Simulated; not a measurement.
# ZrBr3: a trial structure relaxed

Where does this trial cell of ZrBr3 go when cell and atoms are let free?

Method: DFT PBE, scalar-relativistic, plane waves, PAW.

## (1) The starting structure

The structure is orthorhombic, space group Cmmm (No. 65). The conventional cell has a = 6.472 Å, b = 7.731 Å, c = 5.224 Å, α = 90.00°, β = 90.00°, γ = 90.00°. Zr (site symmetry mmm) is surrounded by 6 Br at 2.52 to 2.61 Å. Br (site symmetry 2/m) is surrounded by 2 Zr at 2.52 Å. Br (site symmetry mmm) is surrounded by 2 Zr at 2.61 Å.

Structure file:

```
Zr Br
1.0
     3.23591   -3.86570    0.00000
     3.23591    3.86570    0.00000
     0.00000    0.00000    5.22368
Zr Br
1 3
Direct
  0.50000 0.50000 0.50000
  0.00000 0.50000 0.50000
  0.50000 0.00000 0.50000
  0.50000 0.50000 0.00000
```

A structure generator made this guess: random cell by space group and Wyckoff sites (Cmmm, No. 65). The dimensions are guesses.

## (2) Probe: one point on a coarse mesh

Input file input.yaml:

```yaml
crystal:
  lattice:
    - [3.23590666, -3.86569997, 0.0]
    - [3.23590666, 3.86569997, 0.0]
    - [0.0, 0.0, 5.22367672]
  atoms:
    - { symbol: Zr, position: [0.5, 0.5, 0.5] }
    - { symbol: Br, position: [0.0, 0.5, 0.5] }
    - { symbol: Br, position: [0.5, 0.0, 0.5] }
    - { symbol: Br, position: [0.5, 0.5, 0.0] }
basis:
  ecutwfc: 420
kpoints:
  mp_grid: { grid: [4, 4, 4] }
hamiltonian:
  xc: pbe
scf:
  occupations: { method: gaussian, width: 0.1 }
  lower_state_search: "off"
output:
  forces: true
  stress: true
  eigenvalues: true
```

Started as:

```sh
> dft run input.yaml --threads 1 --pin off --max-ram 2560MiB --backend cpu --events-out ev --progress --plain --runs-dir out
```

Output, cut to the lines that bear on the results:

```text
Warning: RAYON_NUM_THREADS=1 ignored (pool sized by the plan → 1); use --threads N
[...]
Pseudopotentials: kind: paw
Pseudopotential: Zr, paw, valence charge 12, recommended cutoff 420 eV (normal), Zr.paw
Pseudopotential: Br, paw, valence charge 7, recommended cutoff 420 eV (normal), Br.paw
Functional definition: PBE
[...]
Crystal: 4 atoms, lattice volume = 130.686 Å³
Basis set: ecut = 420 eV, 2567 PW (Γ), exchange–correlation on 72×72×72 points (8 copies of the dense FFT grid, shifted against one another)
Bands: 21, of which v1, the nominal top of the filled ones, is band 17 counted from 1 (16 counted from 0)
Symmetry: 8 space group operations
Space group: Cmmm (ITA 65), of the structure as read, at distance tolerance 5.1e-5 Å
[...]
Entropy (-TS):   -0.028680 eV (-7.170 meV/atom)
Fermi energy:    5.707210 eV
[...]
--- Forces (eV/Å), atoms counted from 1 ---
  atom   1  Zr     0.00000000     0.00000000     0.00000000
  atom   2  Br    -0.00000000     0.00000000     0.00000000
  atom   3  Br     0.00000000     0.00000000     0.00000000
  atom   4  Br     0.00000000     0.00000000     0.00000000
[...]
--- Stress (GPa, compression-positive) ---
       11.833720       0.000000      -0.000000
        0.000000       7.830611       0.000000
       -0.000000       0.000000       5.011274
  P = ⅓ Tr σ = 8.2252 GPa (82.252 kbar)
--- Band table (eV; the first three rows and the last of 21) ---
  k-point 0: bands = ["-44.7916", "-22.9913", "-22.9366", "-22.9172", "-11.5947", "-10.8353", "-10.7084", "-0.4068", "-0.0747", "0.3397", "1.3287", "1.8853", "2.1516", "2.1749", "2.1906", "3.0580", "4.6776", "4.7036", "4.9074", "6.5244", "6.6946"]
[...]
```

Run time: 6.4 s. Hardware: 1 thread of Intel Xeon at 2.50GHz (Skylake/Cascade Lake), shared host; peak memory 0.39 GiB.

Read-out: pressure 8.2 GPa, largest force 0.00 eV/Å, gap on this mesh none (metal). A guess like this is first relaxed loosely on the coarse mesh.

## (3) A loose first relaxation

Edit input.yaml of step 2 so:

```diff
@@ -23 +23,6 @@
   eigenvalues: true
+relax:
+  adjacent_minimum: "off"
+  f_tol: 0.04
+  max_steps: 70
+  cell: { stress_tol: 0.4 }
```

Started as:

```sh
> dft run input.yaml --threads 1 --pin off --max-ram 2560MiB --backend cpu --events-out ev --progress --plain --runs-dir out
```

Output:

```text
Warning: RAYON_NUM_THREADS=1 ignored (pool sized by the plan → 1); use --threads N
Engine: dft, x86_64-unknown-linux-gnu
Pseudopotentials: kind: paw
Pseudopotential: Zr, paw, valence charge 12, recommended cutoff 420 eV (normal), Zr.paw
Pseudopotential: Br, paw, valence charge 7, recommended cutoff 420 eV (normal), Br.paw
Functional definition: PBE
  parameter kappa = 0.804
  parameter beta = 0.06672455060314922
  exchange = pbe_x(kappa = kappa, mu = beta*pi^2/3)
  correlation = pbe_c(beta = beta)
Crystal: 4 atoms, lattice volume = 130.686 Å³
Basis set: ecut = 420 eV, 2567 PW (Γ), exchange–correlation on 72×72×72 points (8 copies of the dense FFT grid, shifted against one another)
Bands: 21, of which v1, the nominal top of the filled ones, is band 17 counted from 1 (16 counted from 0)
Symmetry: 8 space group operations
Space group: Cmmm (ITA 65), of the structure as read, at distance tolerance 5.1e-5 Å
k-points: 21 of 64
Non-local potential: Zr, projectors of the file, l = 0: 3, l = 1: 2, l = 2: 2, l = 3: 2
Non-local potential: Br, projectors of the file, l = 0: 2, l = 1: 2, l = 2: 2
PAW form: soft (Blöchl's): semilocal exchange-correlation on the pseudo side does not see the compensation charge
PAW one-centre angular grid: Zr, 590 points (default); XC on 64 Gauss nodes
PAW one-centre angular grid: Br, 110 points (default); XC on 64 Gauss nodes
Initial density: superposition of atomic densities (neutral atoms: chi_scale 0, normalization atom), corrected by the library's trained network
Initial wavefunctions: pseudopotential atomic-orbital guess
Functional: x = pbe(κ = 0.804, μ = 0.2195149727645171), c = pbe(β = 0.06672455060314922)
SCF iter   1: F=—  HF=-12537.396220 eV  |F-HF|=—  |Δ(HF+E_count)|=         —  Δρ=1.64e-3  dr2=5.77e-3  ethr=1.77e-3  ⟨swp⟩=6.9  Hψ=2462  notcnv=0
preconditioner: auto → LDOS  [metal: Δε(μ)=0.031 eV  Ē_g=9.211 eV  σ=0.100 eV  W_gap=0.17  n_scr=22 (ndim 8)  ℏωp=16.2 eV  f_vac=0.188  D(μ)=5.64/eV (n_scr^D=44)  β→1.0]
SCF iter   2: F=—  HF=-12537.396384 eV  |F-HF|=—  |Δ(HF+E_count)|=   1.64e-4  Δρ=7.77e-4  dr2=1.09e-3  ethr=1.75e-5  ⟨swp⟩=2.0  Hψ=969  notcnv=0  defer=4
SCF iter   3: F=—  HF=-12537.396370 eV  |F-HF|=—  |Δ(HF+E_count)|=   1.38e-5  Δρ=4.38e-4  dr2=4.67e-4  ethr=3.29e-6  ⟨swp⟩=2.8  Hψ=744  notcnv=0  defer=4
SCF iter   4: F=—  HF=-12537.396302 eV  |F-HF|=—  |Δ(HF+E_count)|=   6.86e-5  Δρ=2.92e-4  dr2=1.39e-4  ethr=1.41e-6  ⟨swp⟩=2.6  Hψ=779  notcnv=0  defer=4
SCF iter   5: F=—  HF=-12537.396278 eV  |F-HF|=—  |Δ(HF+E_count)|=   2.36e-5  Δρ=1.17e-4  dr2=3.61e-5  ethr=4.21e-7  ⟨swp⟩=1.4  Hψ=446  notcnv=0  defer=4
SCF iter   6: F=—  HF=-12537.396186 eV  |F-HF|=—  |Δ(HF+E_count)|=   9.21e-5  Δρ=4.26e-5  dr2=1.37e-6  ethr=1.09e-7  ⟨swp⟩=2.5  Hψ=741  notcnv=0  defer=4
SCF iter   7: F=—  HF=-12537.396187 eV  |F-HF|=—  |Δ(HF+E_count)|=   6.50e-7  Δρ=8.74e-6  dr2=1.41e-7  ethr=4.14e-9  ⟨swp⟩=2.0  Hψ=749  notcnv=0  defer=4
SCF iter   8: F=-12537.396187 eV  HF=-12537.396187 eV  |F-HF|=2.18e-9  |Δ(HF+E_count)|=   1.69e-8  Δρ=1.73e-6  dr2=4.73e-9  ethr=3.03e-10  ⟨swp⟩=6.4  Hψ=1888  notcnv=0
SCF 1 converged in 8 iterations: F = -12537.396187 eV  dr2 = 4.73e-9
relax step   1: F+E_penalty+E_count = -12537.39618668 eV  Δ(F+E_penalty+E_count) = +0.000e0 eV  max|allowed force component| = 1.814e-29 eV/Å  Δτ_max = 0.0000 Å  P = +8.225 GPa  Ω = 130.686 Å³  (8 SCF iters, dr2 threshold 1.00e-7 eV, accepted)
Crystal: 4 atoms, lattice volume = 143.143 Å³
Basis set: ecut = 420 eV, 2819 PW (Γ), exchange–correlation on 72×72×72 points (8 copies of the dense FFT grid, shifted against one another)
Initial density: handed on by an earlier stage of this run
Initial wavefunctions: those handed on with the density
iter 1 solved again at ethr=5.08e-4 eV; its pass at ethr=3.10e-3 eV (dr2=1.68e-1 eV) is discarded
SCF iter   1: F=—  HF=-12537.927236 eV  |F-HF|=—  |Δ(HF+E_count)|=         —  Δρ=5.89e-3  dr2=1.68e-1  ethr=5.08e-4  ⟨swp⟩=1.0  Hψ=2606  notcnv=0
preconditioner: auto → LDOS  [metal: Δε(μ)=0.024 eV  Ē_g=8.953 eV  σ=0.100 eV  W_gap=0.13  n_scr=22 (ndim 8)  ℏωp=15.5 eV  f_vac=0.218  D(μ)=6.98/eV (n_scr^D=68)  β→1.0]
SCF iter   2: F=—  HF=-12537.882984 eV  |F-HF|=—  |Δ(HF+E_count)|=   4.43e-2  Δρ=4.34e-3  dr2=5.45e-2  ethr=5.08e-4  ⟨swp⟩=2.9  Hψ=717  notcnv=0
SCF iter   3: F=—  HF=-12537.875648 eV  |F-HF|=—  |Δ(HF+E_count)|=   7.34e-3  Δρ=2.99e-3  dr2=2.51e-2  ethr=1.65e-4  ⟨swp⟩=1.6  Hψ=504  notcnv=0
SCF iter   4: F=—  HF=-12537.871360 eV  |F-HF|=—  |Δ(HF+E_count)|=   4.29e-3  Δρ=1.68e-3  dr2=4.64e-3  ethr=7.60e-5  ⟨swp⟩=2.4  Hψ=688  notcnv=0
SCF iter   5: F=—  HF=-12537.870488 eV  |F-HF|=—  |Δ(HF+E_count)|=   8.72e-4  Δρ=4.31e-4  dr2=2.00e-4  ethr=1.40e-5  ⟨swp⟩=2.0  Hψ=735  notcnv=0
SCF iter   6: F=—  HF=-12537.870465 eV  |F-HF|=—  |Δ(HF+E_count)|=   2.35e-5  Δρ=6.91e-5  dr2=6.16e-6  ethr=6.06e-7  ⟨swp⟩=2.1  Hψ=759  notcnv=0
SCF iter   7: F=—  HF=-12537.870470 eV  |F-HF|=—  |Δ(HF+E_count)|=   5.42e-6  Δρ=2.25e-5  dr2=5.61e-7  ethr=1.87e-8  ⟨swp⟩=2.1  Hψ=737  notcnv=0
SCF iter   8: F=-12537.870471 eV  HF=-12537.870471 eV  |F-HF|=2.48e-8  |Δ(HF+E_count)|=   4.46e-7  Δρ=5.44e-6  dr2=3.91e-8  ethr=1.21e-9  ⟨swp⟩=7.7  Hψ=2087  notcnv=0
SCF 2 converged in 8 iterations: F = -12537.870471 eV  dr2 = 3.91e-8
relax step   2: F+E_penalty+E_count = -12537.87047053 eV  Δ(F+E_penalty+E_count) = -4.743e-1 eV  max|allowed force component| = 6.311e-30 eV/Å  Δτ_max = 0.0000 Å  P = +2.676 GPa  Ω = 143.143 Å³  energy of the carried Pulay correction = -1.183e-3 eV  (8 SCF iters, dr2 threshold 4.00e-7 eV, accepted)
Crystal: 4 atoms, lattice volume = 149.252 Å³
Basis set: ecut = 420 eV, 2883 PW (Γ), exchange–correlation on 72×72×72 points (8 copies of the dense FFT grid, shifted against one another)
iter 1 solved again at ethr=8.63e-5 eV; its pass at ethr=3.10e-3 eV (dr2=2.85e-2 eV) is discarded
SCF iter   1: F=—  HF=-12538.025722 eV  |F-HF|=—  |Δ(HF+E_count)|=         —  Δρ=2.58e-3  dr2=2.81e-2  ethr=8.63e-5  ⟨swp⟩=1.9  Hψ=2829  notcnv=0
preconditioner: auto → LDOS  [metal: Δε(μ)=0.013 eV  Ē_g=8.671 eV  σ=0.100 eV  W_gap=0.07  n_scr=22 (ndim 8)  ℏωp=15.2 eV  f_vac=0.222  D(μ)=7.53/eV (n_scr^D=80)  β→1.0]
SCF iter   2: F=—  HF=-12538.019571 eV  |F-HF|=—  |Δ(HF+E_count)|=   6.15e-3  Δρ=1.94e-3  dr2=1.02e-2  ethr=8.52e-5  ⟨swp⟩=2.1  Hψ=693  notcnv=0
SCF iter   3: F=—  HF=-12538.018369 eV  |F-HF|=—  |Δ(HF+E_count)|=   1.20e-3  Δρ=1.53e-3  dr2=5.66e-3  ethr=3.10e-5  ⟨swp⟩=1.6  Hψ=502  notcnv=0
SCF iter   4: F=—  HF=-12538.017444 eV  |F-HF|=—  |Δ(HF+E_count)|=   9.25e-4  Δρ=8.60e-4  dr2=1.70e-3  ethr=1.71e-5  ⟨swp⟩=1.6  Hψ=466  notcnv=0
SCF iter   5: F=—  HF=-12538.017141 eV  |F-HF|=—  |Δ(HF+E_count)|=   3.03e-4  Δρ=1.66e-4  dr2=4.48e-5  ethr=5.14e-6  ⟨swp⟩=2.6  Hψ=701  notcnv=0
SCF iter   6: F=—  HF=-12538.017101 eV  |F-HF|=—  |Δ(HF+E_count)|=   3.99e-5  Δρ=2.89e-5  dr2=8.09e-7  ethr=1.36e-7  ⟨swp⟩=2.0  Hψ=738  notcnv=0
SCF iter   7: F=-12538.017102 eV  HF=-12538.017102 eV  |F-HF|=5.32e-8  |Δ(HF+E_count)|=   1.03e-6  Δρ=8.01e-6  dr2=6.39e-8  ethr=1.21e-9  ⟨swp⟩=7.1  Hψ=2189  notcnv=0
the search or the solves at the SCF's close seem to have found levels that the self-consistency loop had missed (the run counts 1). By its estimate they hold under 1e-12 electrons; where the run keeps them, the occupations were computed again with them
SCF 3 converged in 7 iterations: F = -12538.017102 eV  dr2 = 6.39e-8
relax step   3: F+E_penalty+E_count = -12538.01710196 eV  Δ(F+E_penalty+E_count) = -1.466e-1 eV  max|allowed force component| = 4.102e-29 eV/Å  Δτ_max = 0.0000 Å  P = +0.832 GPa  Ω = 149.252 Å³  energy of the carried Pulay correction = -1.708e-3 eV  (7 SCF iters, dr2 threshold 4.00e-7 eV, accepted)
Crystal: 4 atoms, lattice volume = 152.514 Å³
Basis set: ecut = 420 eV, 2981 PW (Γ), exchange–correlation on 72×72×72 points (8 copies of the dense FFT grid, shifted against one another)
iter 1 solved again at ethr=2.58e-5 eV; its pass at ethr=3.10e-3 eV (dr2=8.52e-3 eV) is discarded
SCF iter   1: F=—  HF=-12538.072608 eV  |F-HF|=—  |Δ(HF+E_count)|=         —  Δρ=1.74e-3  dr2=8.14e-3  ethr=2.58e-5  ⟨swp⟩=3.0  Hψ=3049  notcnv=0
preconditioner: auto → LDOS  [metal: Δε(μ)=0.014 eV  Ē_g=8.526 eV  σ=0.100 eV  W_gap=0.08  n_scr=26 (ndim 8)  ℏωp=15.0 eV  f_vac=0.223  D(μ)=7.85/eV (n_scr^D=80)  β→1.0]
SCF iter   2: F=—  HF=-12538.071560 eV  |F-HF|=—  |Δ(HF+E_count)|=   1.05e-3  Δρ=1.20e-3  dr2=3.22e-3  ethr=2.47e-5  ⟨swp⟩=2.3  Hψ=778  notcnv=0
SCF iter   3: F=—  HF=-12538.071168 eV  |F-HF|=—  |Δ(HF+E_count)|=   3.91e-4  Δρ=8.01e-4  dr2=1.69e-3  ethr=9.75e-6  ⟨swp⟩=1.2  Hψ=473  notcnv=0
SCF iter   4: F=—  HF=-12538.070909 eV  |F-HF|=—  |Δ(HF+E_count)|=   2.59e-4  Δρ=4.38e-4  dr2=5.75e-4  ethr=5.12e-6  ⟨swp⟩=1.5  Hψ=456  notcnv=0
SCF iter   5: F=—  HF=-12538.070797 eV  |F-HF|=—  |Δ(HF+E_count)|=   1.12e-4  Δρ=1.39e-4  dr2=3.94e-5  ethr=1.74e-6  ⟨swp⟩=2.2  Hψ=611  notcnv=0
SCF iter   6: F=—  HF=-12538.070744 eV  |F-HF|=—  |Δ(HF+E_count)|=   5.30e-5  Δρ=4.98e-5  dr2=2.96e-6  ethr=1.19e-7  ⟨swp⟩=2.0  Hψ=716  notcnv=0
SCF iter   7: F=-12538.070744 eV  HF=-12538.070744 eV  |F-HF|=8.05e-8  |Δ(HF+E_count)|=   1.39e-7  Δρ=1.18e-5  dr2=2.02e-7  ethr=1.21e-9  ⟨swp⟩=4.2  Hψ=2156  notcnv=0
SCF 4 converged in 7 iterations: F = -12538.070744 eV  dr2 = 2.02e-7
relax step   4: F+E_penalty+E_count = -12538.07074418 eV  Δ(F+E_penalty+E_count) = -5.364e-2 eV  max|allowed force component| = 1.854e-29 eV/Å  Δτ_max = 0.0000 Å  P = -0.010 GPa  Ω = 152.514 Å³  energy of the carried Pulay correction = -1.964e-3 eV  (7 SCF iters, dr2 threshold 4.00e-7 eV, accepted)
Crystal: 4 atoms, lattice volume = 152.685 Å³
Basis set: ecut = 420 eV, 2949 PW (Γ), exchange–correlation on 72×72×72 points (8 copies of the dense FFT grid, shifted against one another)
iter 1 solved again at ethr=8.65e-7 eV; its pass at ethr=3.10e-3 eV (dr2=2.86e-4 eV) is discarded
SCF iter   1: F=—  HF=-12538.074826 eV  |F-HF|=—  |Δ(HF+E_count)|=         —  Δρ=4.84e-4  dr2=2.21e-4  ethr=8.65e-7  ⟨swp⟩=3.0  Hψ=3187  notcnv=0
preconditioner: auto → LDOS  [metal: Δε(μ)=0.009 eV  Ē_g=8.476 eV  σ=0.100 eV  W_gap=0.05  n_scr=26 (ndim 8)  ℏωp=15.0 eV  f_vac=0.223  D(μ)=7.90/eV (n_scr^D=80)  β→1.0]
SCF iter   2: F=—  HF=-12538.074881 eV  |F-HF|=—  |Δ(HF+E_count)|=   5.58e-5  Δρ=2.82e-4  dr2=1.02e-4  ethr=6.70e-7  ⟨swp⟩=2.1  Hψ=788  notcnv=0
SCF iter   3: F=—  HF=-12538.074855 eV  |F-HF|=—  |Δ(HF+E_count)|=   2.66e-5  Δρ=7.26e-5  dr2=7.70e-6  ethr=3.09e-7  ⟨swp⟩=2.5  Hψ=684  notcnv=0
SCF iter   4: F=—  HF=-12538.074797 eV  |F-HF|=—  |Δ(HF+E_count)|=   5.77e-5  Δρ=2.82e-5  dr2=2.11e-6  ethr=2.33e-8  ⟨swp⟩=2.2  Hψ=752  notcnv=0
SCF iter   5: F=—  HF=-12538.074798 eV  |F-HF|=—  |Δ(HF+E_count)|=   1.37e-6  Δρ=1.78e-5  dr2=8.56e-7  ethr=6.39e-9  ⟨swp⟩=1.6  Hψ=513  notcnv=0
SCF iter   6: F=—  HF=-12538.074798 eV  |F-HF|=—  |Δ(HF+E_count)|=   1.20e-7  Δρ=1.01e-5  dr2=2.88e-7  ethr=2.59e-9  ⟨swp⟩=1.5  Hψ=456  notcnv=0
SCF iter   7: F=—  HF=-12538.074798 eV  |F-HF|=—  |Δ(HF+E_count)|=   5.35e-8  Δρ=3.76e-6  dr2=3.78e-8  ethr=8.73e-10  ⟨swp⟩=2.0  Hψ=532  notcnv=0
SCF iter   8: F=-12538.074798 eV  HF=-12538.074798 eV  |F-HF|=1.09e-11  |Δ(HF+E_count)|=   2.15e-9  Δρ=7.15e-7  dr2=9.14e-10  ethr=7.76e-12  ⟨swp⟩=3.9  Hψ=1993  notcnv=0
SCF 5 converged in 8 iterations: F = -12538.074798 eV  dr2 = 9.14e-10
relax step   5: F+E_penalty+E_count = -12538.07479827 eV  Δ(F+E_penalty+E_count) = -4.054e-3 eV  max|allowed force component| = 8.677e-30 eV/Å  Δτ_max = 0.0000 Å  P = -0.064 GPa  Ω = 152.685 Å³  energy of the carried Pulay correction = -1.971e-3 eV  (8 SCF iters, accepted)
Initial wavefunctions: pseudopotential atomic-orbital guess (no wavefunctions were taken with the density)
iter 1 solved again at ethr=1.11e-7 eV; its pass at ethr=3.10e-3 eV (dr2=3.67e-5 eV) is discarded
SCF iter   1: F=—  HF=-12538.080806 eV  |F-HF|=—  |Δ(HF+E_count)|=         —  Δρ=1.82e-4  dr2=5.18e-6  ethr=1.11e-7  ⟨swp⟩=4.0  Hψ=4028  notcnv=0
preconditioner: auto → LDOS  [metal: Δε(μ)=0.007 eV  Ē_g=8.474 eV  σ=0.100 eV  W_gap=0.04  n_scr=26 (ndim 8)  ℏωp=15.0 eV  f_vac=0.223  D(μ)=7.89/eV (n_scr^D=80)  β→1.0]
SCF iter   2: F=—  HF=-12538.080809 eV  |F-HF|=—  |Δ(HF+E_count)|=   3.41e-6  Δρ=1.08e-5  dr2=8.01e-8  ethr=1.57e-8  ⟨swp⟩=2.0  Hψ=794  notcnv=0
SCF iter   3: F=—  HF=-12538.080809 eV  |F-HF|=—  |Δ(HF+E_count)|=   7.55e-7  Δρ=3.44e-6  dr2=1.18e-8  ethr=7.76e-12  ⟨swp⟩=8.0  Hψ=2456  notcnv=0
SCF iter   4: F=—  HF=-12538.080809 eV  |F-HF|=—  |Δ(HF+E_count)|=   1.36e-9  Δρ=1.23e-6  dr2=3.39e-9  ethr=7.76e-12  ⟨swp⟩=5.0  Hψ=1778  notcnv=0
SCF iter   5: F=-12538.080809 eV  HF=-12538.080809 eV  |F-HF|=1.03e-9  |Δ(HF+E_count)|=  3.02e-10  Δρ=6.14e-7  dr2=1.33e-9  ethr=7.76e-12  ⟨swp⟩=4.0  Hψ=1425  notcnv=0
SCF 6 converged in 5 iterations: F = -12538.080809 eV  dr2 = 1.33e-9
relax step   6: F+E_penalty+E_count = -12538.08080861 eV  Δ(F+E_penalty+E_count) = -6.010e-3 eV  max|allowed force component| = 2.367e-30 eV/Å  Δτ_max = 0.0000 Å  P = -0.008 GPa  Ω = 152.685 Å³  stress off target by 1.54e-1 GPa  SCF on the basis re-selected at this cell (its energy is not comparable with the rows above)  (5 SCF iters)
basis re-selected at this cell: Δ(F+E_penalty+E_count) = -6.010e-3 eV, ΔP = +0.056 GPa vs the last step (what re-selecting the basis moved, of the pressure what is left beyond the Pulay correction that the steps carried, after the strain that the cell walked since its last selection, with what the two solves' SCF thresholds leave and, on support functions, any second-order correction that the steps lacked; it is no measure of the basis error at this ecutwfc). This SCF's stress stands 1.54e-1 GPa from its target on what of the cell is left free (relax.cell.stress_tol is 4.00e-1 GPa) and its largest allowed force component is 2.37e-30 eV/Å (relax.f_tol is 4.00e-2 eV/Å): within both
SCF converged after 5 iterations
Free energy (F): -12538.080809 eV
Harris-Foulkes:  -12538.080809 eV  (|F-HF|=1.03e-9)
Internal energy: -12538.041345 eV  (E = F + TS)
E sigma→0 (E₀):  -12538.061077 eV
Entropy (-TS):   -0.039464 eV (-9.866 meV/atom)
Fermi energy:    4.120408 eV
--- Per-component energies (eV) ---
  E_band       = -317.898131
  E_kinetic    = 732.050443
  E_local      = -2283.809460  (includes V_loc(G=0)·N_el)
  E_nonlocal   = 290.512636
  E_hartree    = 779.212094
  E_xc         = -954.277709
  E_vxc        = -500.377530  (∫ρ·V_xc dr)
  E_paw        = -9693.661163  (= ΣΔE_a)
  E_vpaw       = -114.697422  (= ΣTr[D̂ρ^β])
  E_aug_tail   = 0.000023  (compensation charges beyond the density's cutoff)
  E_ewald      = -1408.068209
  E_smearing   = -0.039464  (= −TS)
  E_closure    = -0.000000  (closes the sum)
  Σ components = -12538.080809   (vs F -12538.080809, Δ=0.00e0)
--- Forces (eV/Å), atoms counted from 1 ---
  atom   1  Zr     0.00000000     0.00000000     0.00000000
  atom   2  Br    -0.00000000     0.00000000     0.00000000
  atom   3  Br    -0.00000000     0.00000000     0.00000000
  atom   4  Br    -0.00000000     0.00000000     0.00000000
  max |Σ_I F_I| component: 9.47e-30 eV/Å
--- Stress (GPa, compression-positive) ---
        0.153870       0.000000      -0.000000
        0.000000      -0.066685       0.000000
       -0.000000       0.000000      -0.112128
  P = ⅓ Tr σ = -0.0083 GPa (-0.083 kbar)
--- Band table (eV; the first three rows and the last of 21) ---
  k-point 0: bands = ["-46.7240", "-24.7652", "-24.7637", "-24.7630", "-12.4967", "-12.0195", "-12.0009", "-1.2100", "-1.1918", "-1.1781", "0.5840", "0.5960", "0.6273", "0.7777", "0.7885", "0.8106", "3.4086", "3.4114", "3.4195", "4.6860", "4.6935"]
  k-point 1: bands = ["-46.7240", "-24.7698", "-24.7651", "-24.7635", "-12.4189", "-12.0176", "-11.9655", "-1.6874", "-1.1190", "-1.0858", "0.1907", "0.2450", "0.2510", "0.5256", "0.6877", "0.7581", "3.4217", "4.1197", "4.1262", "4.6960", "5.4093"]
  k-point 2: bands = ["-46.7240", "-24.7766", "-24.7649", "-24.7634", "-12.3501", "-12.0157", "-11.9158", "-2.2070", "-0.9804", "-0.9427", "-0.1376", "-0.1373", "-0.1070", "0.4578", "0.6837", "0.7566", "3.4350", "4.6984", "4.8180", "4.8242", "5.6458"]
  k-point 20: bands = ["-46.7239", "-24.7789", "-24.7770", "-24.7759", "-11.9343", "-11.9194", "-11.9036", "-2.9841", "-1.8536", "-1.8291", "-1.1794", "-1.1677", "-1.1479", "1.3692", "1.3724", "1.3725", "5.4851", "5.4892", "5.4945", "7.9177", "8.6987"]
--- Relaxed structure (5 steps of the walk, 5 accepted, 1 SCFs on fresh bases) ---
  F+E_penalty+E_count = -12538.08080861 eV   max|allowed force component| = 2.367e-30 eV/Å   (the final SCF, on the basis selected at the relaxed cell)
  cell:  # Å, volume = 152.6849 Å³
    - [3.755942037984738, -3.795849911085743, -3.3374663061789216e-17]
    - [3.755942037984738, 3.795849911085743, -3.3374663061789203e-17]
    - [-5.387622969128294e-17, 4.3614341433654704e-33, 5.354739098914157]
  atoms:
    - { symbol: Zr, position: [0.5, 0.5, 0.5] }
    - { symbol: Br, position: [-5.192508486319225e-17, 0.5, 0.5] }
    - { symbol: Br, position: [0.5, -5.192508486319226e-17, 0.5] }
    - { symbol: Br, position: [0.5, 0.5, -7.703719777548943e-34] }
```

Wall time 55 s (1 thread of Intel Xeon at 2.50GHz (Skylake/Cascade Lake), shared host); peak memory 0.42 GiB.

The steps of the relaxation:

| step | energy from step 1 (eV/cell) | largest force component (eV/Å) | pressure (GPa) | volume (Å³) |
| --- | --- | --- | --- | --- |
| 1 | 0.0000 | 0.0000 | 8.23 | 130.69 |
| 2 | -0.4743 | 0.0000 | 2.68 | 143.14 |
| 3 | -0.6209 | 0.0000 | 0.83 | 149.25 |
| 4 | -0.6746 | 0.0000 | -0.01 | 152.51 |
| 5 | -0.6786 | 0.0000 | -0.06 | 152.68 |
| 6 | -0.6846 | 0.0000 | -0.01 | 152.68 |

Step 1 is the start. Step 6 repeats the geometry before it on a plane-wave basis chosen anew for that cell, so its energy need not be comparable with the rows above.

Lengths and angles in the start's conventional setting:

|  | before | after | change |
| --- | --- | --- | --- |
| a (Å) | 6.472 | 7.512 | +16.1 % |
| b (Å) | 7.731 | 7.592 | -1.8 % |
| c (Å) | 5.224 | 5.355 | +2.5 % |
| volume (Å³/atom) | 32.67 | 38.17 | +16.8 % |
| shortest distance (Å) | 2.521 | 2.670 | +5.9 % |
| space group (0.01 Å) | Cmmm | Cmmm | same |

The run keeps the 8 symmetry operations of the start, so it could not have lowered the symmetry.

(Part 1 of 4 ends here.)
